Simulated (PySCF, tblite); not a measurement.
# C₆H₃F: diradical character, part 3 of 4

tblite 0.8.0 and PySCF 2.14.0. Atoms count from 0.

## (14) Diradical character: HF/def2-SVP, geometry of multiplicity 1

The job: settings as JSON, then the geometry in Å.

```
{"job": {"kind": "bs", "xc": "HF", "basis": "def2-SVP", "rks": true, "grid": 1}, "charge": 0, "high_spin_multiplicity": 3}
C      0.620696    -1.617421     0.060662
C     -0.580505    -1.478844    -0.276618
C     -1.428510    -0.414609    -0.446858
C     -0.699234     0.760124    -0.156966
C      0.647350     0.734582     0.230015
C      1.348976    -0.477690     0.352135
F      2.617456    -0.470543     0.726960
H     -2.476155    -0.415623    -0.745254
H     -1.209746     1.724556    -0.236159
H      1.177337     1.664777     0.446828
```

Level: HF/def2-SVP high-spin, broken-symmetry and restricted single points, gas phase.

Output:

```text
high-spin state, multiplicity 3
final grid: 94968 points
cycle   1  E = -327.7058910163  dE =  2.250e+00  |g| = 5.305e-01  |ddm| = 3.042e+00
cycle   2  E = -327.8435886342  dE = -1.377e-01  |g| = 2.966e-01  |ddm| = 1.078e+00
cycle   3  E = -327.8854811692  dE = -4.189e-02  |g| = 7.278e-02  |ddm| = 5.227e-01
cycle   4  E = -327.8911432365  dE = -5.662e-03  |g| = 3.136e-02  |ddm| = 2.529e-01
cycle   5  E = -327.8922283780  dE = -1.085e-03  |g| = 1.588e-02  |ddm| = 7.342e-02
cycle   6  E = -327.8927904009  dE = -5.620e-04  |g| = 9.763e-03  |ddm| = 5.045e-02
cycle   7  E = -327.8931333347  dE = -3.429e-04  |g| = 6.568e-03  |ddm| = 4.025e-02
cycle   8  E = -327.8933435571  dE = -2.102e-04  |g| = 5.302e-03  |ddm| = 3.445e-02
cycle   9  E = -327.8935665316  dE = -2.230e-04  |g| = 4.348e-03  |ddm| = 4.400e-02
cycle  10  E = -327.8937271442  dE = -1.606e-04  |g| = 3.770e-03  |ddm| = 3.291e-02
[... 15 cycles left out ...]
cycle  26  E = -327.8944779404  dE =  2.758e-06  |g| = 1.605e-03  |ddm| = 3.480e-03
cycle  27  E = -327.8944903379  dE = -1.240e-05  |g| = 1.522e-03  |ddm| = 1.070e-02
cycle  28  E = -327.8945277357  dE = -3.740e-05  |g| = 1.403e-03  |ddm| = 2.605e-02
cycle  29  E = -327.8945702700  dE = -4.253e-05  |g| = 1.409e-03  |ddm| = 4.360e-02
cycle  30  E = -327.8945718544  dE = -1.584e-06  |g| = 1.208e-03  |ddm| = 4.656e-03
cycle  31  E = -327.8945992896  dE = -2.744e-05  |g| = 1.314e-03  |ddm| = 2.797e-02
cycle  32  E = -327.8946069662  dE = -7.677e-06  |g| = 1.198e-03  |ddm| = 7.010e-03
cycle  33  E = -327.8946161759  dE = -9.210e-06  |g| = 1.134e-03  |ddm| = 8.454e-03
cycle  34  E = -327.8946372918  dE = -2.112e-05  |g| = 1.206e-03  |ddm| = 1.590e-02
cycle  35  E = -327.8946437932  dE = -6.501e-06  |g| = 1.023e-03  |ddm| = 5.219e-03
SCF not converged, last energy = -327.8946437932
restart with level shift 0.3
final grid: 94968 points
cycle   1  E = -327.8946460629  dE = -2.270e-06  |g| = 9.361e-04  |ddm| = 1.518e-03
cycle   2  E = -327.8946482230  dE = -2.160e-06  |g| = 9.110e-04  |ddm| = 1.309e-03
cycle   3  E = -327.8946522155  dE = -3.993e-06  |g| = 8.754e-04  |ddm| = 2.472e-03
cycle   4  E = -327.8946576072  dE = -5.392e-06  |g| = 8.549e-04  |ddm| = 3.341e-03
cycle   5  E = -327.8946601266  dE = -2.519e-06  |g| = 8.641e-04  |ddm| = 1.469e-03
cycle   6  E = -327.8946613280  dE = -1.201e-06  |g| = 8.813e-04  |ddm| = 6.886e-04
cycle   7  E = -327.8946619336  dE = -6.056e-07  |g| = 8.967e-04  |ddm| = 3.553e-04
cycle   8  E = -327.8946596296  dE =  2.304e-06  |g| = 9.440e-04  |ddm| = 1.434e-03
cycle   9  E = -327.8946535257  dE =  6.104e-06  |g| = 1.049e-03  |ddm| = 3.697e-03
cycle  10  E = -327.8946451753  dE =  8.350e-06  |g| = 1.147e-03  |ddm| = 5.054e-03
...
cycle  60  E = -327.8946047407  dE = -1.229e-06  |g| = 7.826e-04  |ddm| = 8.684e-04
cycle  61  E = -327.8946051539  dE = -4.132e-07  |g| = 7.938e-04  |ddm| = 2.627e-04
cycle  62  E = -327.8946026634  dE =  2.491e-06  |g| = 8.626e-04  |ddm| = 1.837e-03
cycle  63  E = -327.8946015841  dE =  1.079e-06  |g| = 8.415e-04  |ddm| = 7.565e-04
cycle  64  E = -327.8946016935  dE = -1.093e-07  |g| = 8.099e-04  |ddm| = 2.640e-04
cycle  65  E = -327.8945953726  dE =  6.321e-06  |g| = 9.935e-04  |ddm| = 4.462e-03
cycle  66  E = -327.8945945241  dE =  8.485e-07  |g| = 8.564e-04  |ddm| = 8.138e-04
cycle  67  E = -327.8945956172  dE = -1.093e-06  |g| = 7.893e-04  |ddm| = 9.659e-04
cycle  68  E = -327.8945949305  dE =  6.867e-07  |g| = 8.110e-04  |ddm| = 5.779e-04
cycle  69  E = -327.8945952629  dE = -3.324e-07  |g| = 7.956e-04  |ddm| = 5.149e-04
cycle  70  E = -327.8945957433  dE = -4.804e-07  |g| = 7.897e-04  |ddm| = 3.639e-04
SCF not converged, last energy = -327.8945957433

broken-symmetry state, M_S = 0, start: spins of the second site flipped
final grid: 43800 points
cycle   1  E = -327.8840292495  dE = -1.523e-02  |g| = 5.079e-02  |ddm| = 3.717e-01
cycle   2  E = -327.8885301195  dE = -4.501e-03  |g| = 3.181e-02  |ddm| = 1.668e-01
cycle   3  E = -327.8915627706  dE = -3.033e-03  |g| = 1.997e-02  |ddm| = 1.437e-01
cycle   4  E = -327.8926353735  dE = -1.073e-03  |g| = 1.380e-02  |ddm| = 5.532e-02
cycle   5  E = -327.8936684972  dE = -1.033e-03  |g| = 9.737e-03  |ddm| = 6.332e-02
cycle   6  E = -327.8941868113  dE = -5.183e-04  |g| = 8.626e-03  |ddm| = 3.848e-02
cycle   7  E = -327.8948969811  dE = -7.102e-04  |g| = 7.723e-03  |ddm| = 6.332e-02
cycle   8  E = -327.8953153852  dE = -4.184e-04  |g| = 7.757e-03  |ddm| = 3.897e-02
cycle   9  E = -327.8953719695  dE = -5.658e-05  |g| = 7.826e-03  |ddm| = 5.381e-03
cycle  10  E = -327.8950466307  dE =  3.253e-04  |g| = 7.016e-03  |ddm| = 4.410e-02
[... 10 cycles left out ...]
cycle  21  E = -327.8968237971  dE =  1.048e-05  |g| = 1.534e-03  |ddm| = 7.153e-03
cycle  22  E = -327.8968290767  dE = -5.280e-06  |g| = 1.299e-03  |ddm| = 1.345e-02
cycle  23  E = -327.8968344948  dE = -5.418e-06  |g| = 1.028e-03  |ddm| = 1.418e-02
cycle  24  E = -327.8968426398  dE = -8.145e-06  |g| = 7.514e-04  |ddm| = 1.216e-02
cycle  25  E = -327.8968475874  dE = -4.948e-06  |g| = 4.600e-04  |ddm| = 1.064e-02
cycle  26  E = -327.8968497364  dE = -2.149e-06  |g| = 2.513e-04  |ddm| = 7.702e-03
cycle  27  E = -327.8968501882  dE = -4.519e-07  |g| = 1.456e-04  |ddm| = 2.608e-03
cycle  28  E = -327.8968502807  dE = -9.244e-08  |g| = 9.000e-05  |ddm| = 9.346e-04
cycle  29  E = -327.8968503350  dE = -5.433e-08  |g| = 6.279e-05  |ddm| = 6.463e-04
cycle  30  E = -327.8968503401  dE = -5.081e-09  |g| = 5.183e-05  |ddm| = 5.508e-04
converged SCF energy = -327.8968503401

<S^2> high spin = 2.1708, broken symmetry = 1.2666
E(HS) - E(BS) = 494.83 cm-1
J_noodleman = -494.83 cm-1
J_unprojected = -247.41 cm-1
J_yamaguchi = -547.21 cm-1

restricted closed-shell singlet
final grid: 43800 points
cycle   1  E = -327.9586057598  dE = -4.817e-02  |g| = 3.183e-01  |ddm| = 1.207e+00
cycle   2  E = -327.9734831508  dE = -1.488e-02  |g| = 2.119e-01  |ddm| = 5.726e-01
cycle   3  E = -327.9863433383  dE = -1.286e-02  |g| = 2.228e-02  |ddm| = 2.402e-01
cycle   4  E = -327.9865384323  dE = -1.951e-04  |g| = 1.154e-02  |ddm| = 3.876e-02
cycle   5  E = -327.9866290841  dE = -9.065e-05  |g| = 4.586e-03  |ddm| = 2.612e-02
cycle   6  E = -327.9866465845  dE = -1.750e-05  |g| = 1.817e-03  |ddm| = 1.180e-02
cycle   7  E = -327.9866510955  dE = -4.511e-06  |g| = 5.714e-04  |ddm| = 7.107e-03
cycle   8  E = -327.9866514338  dE = -3.383e-07  |g| = 2.194e-04  |ddm| = 1.730e-03
cycle   9  E = -327.9866514885  dE = -5.476e-08  |g| = 9.490e-05  |ddm| = 7.061e-04
cycle  10  E = -327.9866515016  dE = -1.302e-08  |g| = 4.908e-05  |ddm| = 3.112e-04
cycle  11  E = -327.9866515060  dE = -4.428e-09  |g| = 2.298e-05  |ddm| = 2.221e-04
converged SCF energy = -327.9866515060
```

Run time: 4.8 s. Hardware: 1 thread of Arm Neoverse V1, shared host; peak memory 0.35 GiB.

Diagnosis: the SCF of the high-spin state did not converge, so J is no result here.

## (15) Diradical character: PBE0/def2-SVP, geometry of multiplicity 1

Settings changed since step 14:

```diff
@@ -1,2 +1,2 @@
-{"job": {"kind": "bs", "xc": "HF", "basis": "def2-SVP", "rks": true, "grid": 1}, "charge": 0, "high_spin_multiplicity": 3}
+{"job": {"kind": "bs", "xc": "PBE0", "basis": "def2-SVP", "rks": true, "grid": 1}, "charge": 0, "high_spin_multiplicity": 3}
 C      0.620696    -1.617421     0.060662
```

Level: PBE0/def2-SVP high-spin, broken-symmetry and restricted single points, gas phase.

Output:

```text
high-spin state, multiplicity 3
final grid: 43800 points
cycle   1  E = -329.3094715720  dE =  1.483e+00  |g| = 4.425e-01  |ddm| = 3.074e+00
cycle   2  E = -328.9559389999  dE =  3.535e-01  |g| = 9.331e-01  |ddm| = 1.794e+00
cycle   3  E = -329.3847018804  dE = -4.288e-01  |g| = 2.221e-01  |ddm| = 1.751e+00
cycle   4  E = -329.4004996199  dE = -1.580e-02  |g| = 2.892e-01  |ddm| = 1.134e+00
cycle   5  E = -329.4318101839  dE = -3.131e-02  |g| = 1.823e-01  |ddm| = 3.565e-01
cycle   6  E = -329.4430572002  dE = -1.125e-02  |g| = 1.258e-01  |ddm| = 1.975e-01
cycle   7  E = -329.4519433927  dE = -8.886e-03  |g| = 4.840e-02  |ddm| = 2.315e-01
cycle   8  E = -329.4535375485  dE = -1.594e-03  |g| = 1.064e-02  |ddm| = 1.156e-01
cycle   9  E = -329.4536532837  dE = -1.157e-04  |g| = 3.927e-03  |ddm| = 2.709e-02
cycle  10  E = -329.4536733742  dE = -2.009e-05  |g| = 2.517e-03  |ddm| = 1.069e-02
cycle  11  E = -329.4536853655  dE = -1.199e-05  |g| = 7.435e-04  |ddm| = 9.138e-03
cycle  12  E = -329.4536886200  dE = -3.254e-06  |g| = 3.740e-04  |ddm| = 6.510e-03
cycle  13  E = -329.4536890323  dE = -4.123e-07  |g| = 3.177e-04  |ddm| = 1.730e-03
cycle  14  E = -329.4536892477  dE = -2.154e-07  |g| = 1.736e-04  |ddm| = 1.448e-03
cycle  15  E = -329.4536893062  dE = -5.853e-08  |g| = 1.238e-04  |ddm| = 7.199e-04
cycle  16  E = -329.4536893288  dE = -2.253e-08  |g| = 5.921e-05  |ddm| = 3.818e-04
cycle  17  E = -329.4536893394  dE = -1.068e-08  |g| = 2.827e-05  |ddm| = 2.378e-04
cycle  18  E = -329.4536893443  dE = -4.897e-09  |g| = 1.660e-05  |ddm| = 1.896e-04
converged SCF energy = -329.4536893443

broken-symmetry state, M_S = 0, start: spins of the second site flipped
final grid: 43800 points
cycle   1  E = -329.5187949572  dE = -7.136e-02  |g| = 6.810e-02  |ddm| = 6.850e-01
cycle   2  E = -329.5268884678  dE = -8.094e-03  |g| = 6.238e-02  |ddm| = 2.189e-01
cycle   3  E = -329.5299235697  dE = -3.035e-03  |g| = 4.513e-02  |ddm| = 1.157e-01
cycle   4  E = -329.5326660375  dE = -2.742e-03  |g| = 2.048e-02  |ddm| = 9.929e-02
cycle   5  E = -329.5345674648  dE = -1.901e-03  |g| = 1.350e-02  |ddm| = 1.149e-01
cycle   6  E = -329.5356409610  dE = -1.073e-03  |g| = 8.159e-03  |ddm| = 9.973e-02
cycle   7  E = -329.5361819479  dE = -5.410e-04  |g| = 5.490e-03  |ddm| = 7.880e-02
cycle   8  E = -329.5364905775  dE = -3.086e-04  |g| = 3.962e-03  |ddm| = 6.651e-02
cycle   9  E = -329.5366644519  dE = -1.739e-04  |g| = 2.753e-03  |ddm| = 5.807e-02
cycle  10  E = -329.5367416165  dE = -7.716e-05  |g| = 1.719e-03  |ddm| = 4.225e-02
cycle  11  E = -329.5367766530  dE = -3.504e-05  |g| = 1.099e-03  |ddm| = 3.881e-02
cycle  12  E = -329.5367797502  dE = -3.097e-06  |g| = 7.737e-04  |ddm| = 7.752e-03
cycle  13  E = -329.5367809264  dE = -1.176e-06  |g| = 6.068e-04  |ddm| = 1.397e-02
cycle  14  E = -329.5367814758  dE = -5.494e-07  |g| = 2.181e-04  |ddm| = 3.901e-03
cycle  15  E = -329.5367815664  dE = -9.058e-08  |g| = 5.233e-05  |ddm| = 1.930e-03
cycle  16  E = -329.5367815698  dE = -3.422e-09  |g| = 2.557e-05  |ddm| = 1.879e-04
converged SCF energy = -329.5367815698

<S^2> high spin = 2.0068, broken symmetry = 0.0000
E(HS) - E(BS) = 18236.64 cm-1
J_noodleman = -18236.64 cm-1
J_unprojected = -9118.32 cm-1
J_yamaguchi = -9087.50 cm-1

restricted closed-shell singlet
final grid: 43800 points
cycle   1  E = -329.4046287593  dE =  1.046e-01  |g| = 6.868e-01  |ddm| = 9.532e-01
cycle   2  E = -328.8564447583  dE =  5.482e-01  |g| = 1.520e+00  |ddm| = 2.045e+00
cycle   3  E = -329.5333706928  dE = -6.769e-01  |g| = 1.146e-01  |ddm| = 1.512e+00
cycle   4  E = -329.5344708772  dE = -1.100e-03  |g| = 9.166e-02  |ddm| = 1.869e-01
cycle   5  E = -329.5367586500  dE = -2.288e-03  |g| = 9.600e-03  |ddm| = 9.933e-02
cycle   6  E = -329.5367776374  dE = -1.899e-05  |g| = 3.797e-03  |ddm| = 1.610e-02
cycle   7  E = -329.5367809497  dE = -3.312e-06  |g| = 1.454e-03  |ddm| = 4.980e-03
cycle   8  E = -329.5367814583  dE = -5.086e-07  |g| = 6.300e-04  |ddm| = 1.891e-03
cycle   9  E = -329.5367815604  dE = -1.021e-07  |g| = 1.948e-04  |ddm| = 8.170e-04
cycle  10  E = -329.5367815712  dE = -1.078e-08  |g| = 4.411e-05  |ddm| = 3.214e-04
cycle  11  E = -329.5367815717  dE = -5.723e-10  |g| = 7.613e-06  |ddm| = 7.077e-05
converged SCF energy = -329.5367815717
```

Wall time 16 s (1 thread of Arm Neoverse V1, shared host); peak memory 0.46 GiB.

The broken-symmetry state collapsed to a closed shell, so its J has no meaning.

From this job:

```csv
quantity,value
closed shell less high spin,-52.1 kcal/mol
```

## (16) Diradical character: TPSS/def2-SVP, geometry of multiplicity 1

Settings changed since step 15:

```diff
@@ -1,2 +1,2 @@
-{"job": {"kind": "bs", "xc": "PBE0", "basis": "def2-SVP", "rks": true, "grid": 1}, "charge": 0, "high_spin_multiplicity": 3}
+{"job": {"kind": "bs", "xc": "TPSS", "basis": "def2-SVP", "rks": true, "grid": 2}, "charge": 0, "high_spin_multiplicity": 3}
 C      0.620696    -1.617421     0.060662
```

Level: TPSS/def2-SVP high-spin, broken-symmetry and restricted single points, gas phase.

Output:

```text
high-spin state, multiplicity 3
final grid: 94968 points
cycle   1  E = -329.8766316198  dE = -1.950e-03  |g| = 1.777e-02  |ddm| = 2.043e-01
cycle   2  E = -329.8763697388  dE =  2.619e-04  |g| = 3.023e-02  |ddm| = 5.703e-02
cycle   3  E = -329.8767844303  dE = -4.147e-04  |g| = 5.050e-03  |ddm| = 3.637e-02
cycle   4  E = -329.8767938452  dE = -9.415e-06  |g| = 3.096e-03  |ddm| = 9.435e-03
cycle   5  E = -329.8767991847  dE = -5.340e-06  |g| = 5.806e-04  |ddm| = 4.142e-03
cycle   6  E = -329.8767993321  dE = -1.474e-07  |g| = 2.782e-04  |ddm| = 1.189e-03
cycle   7  E = -329.8767993691  dE = -3.704e-08  |g| = 1.348e-04  |ddm| = 5.005e-04
cycle   8  E = -329.8767993803  dE = -1.119e-08  |g| = 4.950e-05  |ddm| = 2.302e-04
cycle   9  E = -329.8767993820  dE = -1.639e-09  |g| = 2.714e-05  |ddm| = 9.005e-05
converged SCF energy = -329.8767993820

broken-symmetry state, M_S = 0, start: spins of the second site flipped
final grid: 94968 points
cycle   1  E = -329.9516954600  dE = -8.099e-02  |g| = 1.040e-01  |ddm| = 9.516e-01
cycle   2  E = -329.9236749697  dE =  2.802e-02  |g| = 2.515e-01  |ddm| = 3.940e-01
cycle   3  E = -329.9591001710  dE = -3.543e-02  |g| = 7.180e-02  |ddm| = 3.134e-01
cycle   4  E = -329.9626210263  dE = -3.521e-03  |g| = 2.686e-02  |ddm| = 9.870e-02
cycle   5  E = -329.9636639538  dE = -1.043e-03  |g| = 1.637e-02  |ddm| = 7.257e-02
cycle   6  E = -329.9646089881  dE = -9.450e-04  |g| = 1.007e-02  |ddm| = 9.012e-02
cycle   7  E = -329.9650824546  dE = -4.735e-04  |g| = 6.711e-03  |ddm| = 7.301e-02
cycle   8  E = -329.9653016487  dE = -2.192e-04  |g| = 4.109e-03  |ddm| = 6.055e-02
cycle   9  E = -329.9653566679  dE = -5.502e-05  |g| = 2.422e-03  |ddm| = 3.357e-02
cycle  10  E = -329.9653621691  dE = -5.501e-06  |g| = 2.071e-03  |ddm| = 7.184e-03
cycle  11  E = -329.9653678186  dE = -5.649e-06  |g| = 3.311e-04  |ddm| = 1.161e-02
cycle  12  E = -329.9653680353  dE = -2.167e-07  |g| = 2.633e-04  |ddm| = 1.276e-03
cycle  13  E = -329.9653681407  dE = -1.054e-07  |g| = 1.852e-04  |ddm| = 1.063e-03
cycle  14  E = -329.9653681650  dE = -2.430e-08  |g| = 4.274e-05  |ddm| = 4.103e-04
cycle  15  E = -329.9653681662  dE = -1.205e-09  |g| = 1.677e-05  |ddm| = 8.500e-05
converged SCF energy = -329.9653681662

<S^2> high spin = 2.0069, broken symmetry = 0.0000
E(HS) - E(BS) = 19438.60 cm-1
J_noodleman = -19438.60 cm-1
J_unprojected = -9719.30 cm-1
J_yamaguchi = -9685.69 cm-1

restricted closed-shell singlet
final grid: 94968 points
cycle   1  E = -329.6669044821  dE =  2.708e-01  |g| = 9.821e-01  |ddm| = 1.215e+00
cycle   2  E = -327.8622945905  dE =  1.805e+00  |g| = 2.507e+00  |ddm| = 3.409e+00
cycle   3  E = -329.8928712681  dE = -2.031e+00  |g| = 4.950e-01  |ddm| = 2.760e+00
cycle   4  E = -329.9287644166  dE = -3.589e-02  |g| = 3.516e-01  |ddm| = 7.727e-01
cycle   5  E = -329.9650894465  dE = -3.633e-02  |g| = 3.512e-02  |ddm| = 3.979e-01
cycle   6  E = -329.9651548614  dE = -6.541e-05  |g| = 2.900e-02  |ddm| = 5.577e-02
cycle   7  E = -329.9653438606  dE = -1.890e-04  |g| = 8.808e-03  |ddm| = 2.905e-02
cycle   8  E = -329.9653610797  dE = -1.722e-05  |g| = 4.802e-03  |ddm| = 1.238e-02
cycle   9  E = -329.9653679910  dE = -6.911e-06  |g| = 7.931e-04  |ddm| = 5.828e-03
cycle  10  E = -329.9653681390  dE = -1.480e-07  |g| = 3.070e-04  |ddm| = 1.231e-03
cycle  11  E = -329.9653681635  dE = -2.446e-08  |g| = 1.117e-04  |ddm| = 4.549e-04
cycle  12  E = -329.9653681664  dE = -2.898e-09  |g| = 3.108e-05  |ddm| = 1.367e-04
converged SCF energy = -329.9653681664
```

It took 55 s on 1 thread of Arm Neoverse V1, shared host; peak memory 0.5 GiB.

The broken-symmetry state collapsed to a closed shell, so its J has no meaning.

From this job:

```csv
quantity,value
closed shell less high spin,-55.6 kcal/mol
```

## (17) Diradical character: CASSCF and SC-NEVPT2/aug-cc-pVDZ (4,4), geometry of multiplicity 1

Settings changed since step 16:

```diff
@@ -1,2 +1,2 @@
-{"job": {"kind": "bs", "xc": "TPSS", "basis": "def2-SVP", "rks": true, "grid": 2}, "charge": 0, "high_spin_multiplicity": 3}
+{"job": {"kind": "cas", "basis": "aug-cc-pVDZ", "active": "natural", "max": 8, "x2c": false}, "charge": 0, "high_spin_multiplicity": 3}
 C      0.620696    -1.617421     0.060662
```

With the program's defaults for keys left out, this is: CASSCF and SC-NEVPT2/aug-cc-pVDZ spin states, gas phase.

Output:

```text
start orbitals: natural orbitals of the high-spin HF determinant (not converged)
active space: 4 electrons in 4 orbitals, 22 closed; orbitals optimised for multiplicities 3 1
macro   0  E = -328.2074102569  dE =  0.000e+00  |g| = 4.477e-01
macro   1  E = -328.2258008584  dE = -1.839e-02  |g| = 2.743e-01
macro   2  E = -328.2317319682  dE = -5.931e-03  |g| = 4.815e-02
macro   3  E = -328.2325639669  dE = -8.320e-04  |g| = 2.802e-02
macro   4  E = -328.2330505288  dE = -4.866e-04  |g| = 3.076e-02
macro   5  E = -328.2333939764  dE = -3.434e-04  |g| = 2.210e-02
macro   6  E = -328.2340341051  dE = -6.401e-04  |g| = 2.761e-02
macro   7  E = -328.2347122732  dE = -6.782e-04  |g| = 4.101e-02
macro   8  E = -328.2355330257  dE = -8.208e-04  |g| = 7.222e-02
macro   9  E = -328.2369806193  dE = -1.448e-03  |g| = 4.790e-02
macro  10  E = -328.2394202644  dE = -2.440e-03  |g| = 6.637e-02
macro  11  E = -328.2395239033  dE = -1.036e-04  |g| = 9.770e-02
...
macro  36  E = -328.2912466226  dE = -2.098e-06  |g| = 1.642e-03
macro  37  E = -328.2912475408  dE = -9.183e-07  |g| = 8.031e-04
macro  38  E = -328.2912481970  dE = -6.562e-07  |g| = 6.114e-04
macro  39  E = -328.2912483754  dE = -1.784e-07  |g| = 5.241e-04
macro  40  E = -328.2912486035  dE = -2.281e-07  |g| = 3.504e-04
macro  41  E = -328.2912487298  dE = -1.263e-07  |g| = 2.931e-04
macro  42  E = -328.2912488782  dE = -1.484e-07  |g| = 3.343e-04
macro  43  E = -328.2912490402  dE = -1.620e-07  |g| = 4.128e-04
macro  44  E = -328.2912491905  dE = -1.503e-07  |g| = 3.701e-04
macro  45  E = -328.2912492812  dE = -9.065e-08  |g| = 2.343e-04
CASSCF converged, mean energy = -328.2912492812
2S+1 = 3  root 0  E(CAS) = -328.25199668  E(NEVPT2) = -329.17433452  occupations 1.953 1.000 1.000 0.047
2S+1 = 3  root 1  E(CAS) = -328.10660210  E(NEVPT2) = -329.07514214  occupations 1.784 1.000 1.000 0.216
2S+1 = 1  root 0  E(CAS) = -328.33050188  E(NEVPT2) = -329.27387413  occupations 1.952 1.787 0.213 0.048
2S+1 = 1  root 1  E(CAS) = -328.06498968  E(NEVPT2) = -329.16831150  occupations 1.998 1.001 0.999 0.002
2S+1 = 1  root 2  E(CAS) = -328.01600663  E(NEVPT2) = -328.96750455  occupations 1.006 1.002 0.999 0.993
D(spin-spin) = -0.3343 cm-1, E/D = 0.164
D(spin-orbit) = 0.0025 cm-1, D(total) = -0.3339 cm-1, E/D = 0.161
```

Run time: 52 s. Hardware: 1 thread of Arm Neoverse V1, shared host; peak memory 0.6 GiB.

In short:

```csv
quantity,value
J (CASSCF),-8615 cm⁻¹
J (NEVPT2),-10923 cm⁻¹
low less high spin (NEVPT2),-62.5 kcal/mol
diradical index y0,0.21
zero-field D,-0.334 cm⁻¹
```

[end of part 3 of 4]
